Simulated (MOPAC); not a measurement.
**C3H9FSi (trimethylsilyl fluoride): PM6-D3H4**

Aim: a geometry optimisation of C3H9FSi (trimethylsilyl fluoride). 

The results are computed with MOPAC 23.2.5.

11 further runs of the same task are left out: 11 set aside as unsound or not needed.

**1. The molecule**

C3H9FSi: 14 atoms, total charge 0, spin state singlet. As SMILES, `C[Si](C)(C)F`. All atoms were displaced at random from a relaxed shape. The run starts from this shape.

Bond lengths: C1–Si2 1.872 Å, Si2–C3 1.868 Å, Si2–C4 1.854 Å, Si2–F5 1.626 Å, C1–H6 1.094 Å, C1–H7 1.062 Å, C1–H8 1.103 Å, C3–H9 1.084 Å, C3–H10 1.109 Å, C3–H11 1.113 Å, C4–H12 1.081 Å, C4–H13 1.094 Å, C4–H14 1.071 Å. Some angles: C1–Si2–C3 111.0°, C1–Si2–C4 111.8°, C1–Si2–F5 107.0°, C3–Si2–C4 111.9°, C3–Si2–F5 106.5°, C4–Si2–F5 108.3°, Si2–C1–H6 110.6°, Si2–C1–H7 110.1°, Si2–C1–H8 110.3°, Si2–C3–H9 112.9°.

**2. A geometry optimisation at PM6-D3H4**

Input file run.mop:

```
MULLIK GNORM=0.02 CYCLES=300 DISP BONDS PM6-D3H4 AUX(PRECISION=6) THREADS=1
C3H9FSi charge 0
C[Si](C)(C)F
C     -1.695914     0.558090     0.169589
Si     0.113858     0.332337    -0.252519
C      1.171330     0.387291     1.286684
C      0.403383    -1.212188    -1.236547
F      0.553621     1.606470    -1.161653
H     -1.850203     1.495922     0.711573
H     -2.032461    -0.248109     0.773878
H     -2.303364     0.577256    -0.751300
H      1.042988     1.302384     1.853822
H      2.240627     0.266286     1.019039
H      0.926645    -0.467682     1.956450
H      0.126641    -2.096107    -0.679477
H      1.459777    -1.303002    -1.504428
H     -0.164307    -1.203248    -2.145009
```

Run with:

```bash
mopac run.mop
```

run.out:

```text
MOPAC v23.2.5
PM6-D3H4 CALCULATION RESULTS
[...]
 *  GNORM      - EXIT WHEN GRADIENT NORM DROPS BELOW 0.020
[...]
           Empirical Formula: C3 H9 Si F  =    14 atoms
      MOLECULAR POINT GROUP   :   C1
[...]
 CYCLE:     1 TIME:   0.008 TIME LEFT:  2.00D  GRAD.:    80.163 HEAT: -115.4980
[...]
 CYCLE:    41 TIME:   0.000 TIME LEFT:  2.00D  GRAD.:     0.037 HEAT: -119.9117
[...]
     SCF FIELD WAS ACHIEVED
[...]
                              SUM =       -119.91172 KCAL/MOL = FINAL HEAT OF FORMATION
          TOTAL ENERGY            =      -1037.21371 EV
          ELECTRONIC ENERGY       =      -3356.31644 EV
          CORE-CORE REPULSION     =       2319.10273 EV
          COSMO AREA              =        133.28 SQUARE ANGSTROMS
          COSMO VOLUME            =        126.33 CUBIC ANGSTROMS
          GRADIENT NORM           =          0.03733          =       0.00998 PER ATOM
          IONIZATION POTENTIAL    =         10.111805 EV
          HOMO LUMO ENERGIES (EV) =        -10.112  1.252
          NO. OF FILLED LEVELS    =         16
          MOLECULAR WEIGHT        =         92.1880         POINT GROUP:  C3v
[...]
              NET ATOMIC CHARGES AND DIPOLE CONTRIBUTIONS
  ATOM NO.   TYPE          CHARGE      No. of ELECS.   s-Pop       p-Pop       d-Pop
    1          C          -0.658789        4.6588     1.07870     3.58009
    2         Si           0.659223        3.3408     1.04916     1.26835     1.02328
    3          C          -0.658772        4.6588     1.07871     3.58007
    4          C          -0.658788        4.6588     1.07870     3.58009
    5          F          -0.307387        7.3074     1.93100     5.37639
    6          H           0.181988        0.8180     0.81801
    7          H           0.177532        0.8225     0.82247
    8          H           0.182003        0.8180     0.81800
    9          H           0.181985        0.8180     0.81801
   10          H           0.181980        0.8180     0.81802
   11          H           0.177539        0.8225     0.82246
   12          H           0.177507        0.8225     0.82249
[...]
 DIPOLE           X         Y         Z       TOTAL
 POINT-CHG.    -0.618    -1.760     1.290     2.268
 HYBRID         0.045     0.128    -0.094     0.165
 SUM           -0.573    -1.632     1.196     2.103
[...]
 * JOB ENDED NORMALLY *
[...]
```

Wall time 0.18 s (1 thread of Arm Neoverse V1, shared host).

The path in brief:

| step | energy from the first frame kept (eV) | largest force (eV/Å) |
| --- | --- | --- |
| 0 | 0.0000 | 1.5732 |
| 2 | -0.1547 | 0.6687 |
| 4 | -0.1814 | 0.3340 |
| 6 | -0.1878 | 0.2188 |
| 8 | -0.1895 | 0.0871 |
| 10 | -0.1901 | 0.0541 |
| 12 | -0.1907 | 0.0265 |
| 14 | -0.1909 | 0.0209 |
| 16 | -0.1911 | 0.0371 |
| 18 | -0.1912 | 0.0133 |
| 20 | -0.1913 | 0.0128 |
| 22 | -0.1913 | 0.0070 |
| 24 | -0.1914 | 0.0070 |
| 26 | -0.1914 | 0.0066 |
| 28 | -0.1914 | 0.0026 |
| 30 | -0.1914 | 0.0011 |
| 32 | -0.1914 | 0.0011 |
| 34 | -0.1914 | 0.0008 |
| 36 | -0.1914 | 0.0008 |
| 38 | -0.1914 | 0.0004 |
| 40 | -0.1914 | 0.0008 |

After the run. Bond lengths: C1–Si2 1.850 Å, Si2–C3 1.850 Å, Si2–C4 1.850 Å, Si2–F5 1.595 Å, C1–H6 1.117 Å, C1–H7 1.118 Å, C1–H8 1.117 Å, C3–H9 1.117 Å, C3–H10 1.117 Å, C3–H11 1.118 Å, C4–H12 1.118 Å, C4–H13 1.117 Å, C4–H14 1.117 Å. Some angles: C1–Si2–C3 112.0°, C1–Si2–C4 112.0°, C1–Si2–F5 106.9°, C3–Si2–C4 112.0°, C3–Si2–F5 106.9°, C4–Si2–F5 106.8°, Si2–C1–H6 109.9°, Si2–C1–H7 107.8°, Si2–C1–H8 109.9°, Si2–C3–H9 109.9°.

**3. Results**

At PM6-D3H4:

| quantity | value |
| --- | --- |
| total energy at the end | -38.11690 Eh |
| dipole moment | 2.10 D |
| HOMO energy | -10.11 eV |
| LUMO energy | 1.25 eV |
| HOMO–LUMO gap | 11.36 eV |
| dispersion energy | -7.12 kJ/mol |
| heat of formation | -119.9 kcal/mol |

At the final geometry: Bond lengths: C1–Si2 1.850 Å, Si2–C3 1.850 Å, Si2–C4 1.850 Å, Si2–F5 1.595 Å, C1–H6 1.117 Å, C1–H7 1.118 Å, C1–H8 1.117 Å, C3–H9 1.117 Å, C3–H10 1.117 Å, C3–H11 1.118 Å, C4–H12 1.118 Å, C4–H13 1.117 Å, C4–H14 1.117 Å. Some angles: C1–Si2–C3 112.0°, C1–Si2–C4 112.0°, C1–Si2–F5 106.9°, C3–Si2–C4 112.0°, C3–Si2–F5 106.9°, C4–Si2–F5 106.8°, Si2–C1–H6 109.9°, Si2–C1–H7 107.8°, Si2–C1–H8 109.9°, Si2–C3–H9 109.9°. The optimisation took 40 steps and changed the energy by -0.191 eV.
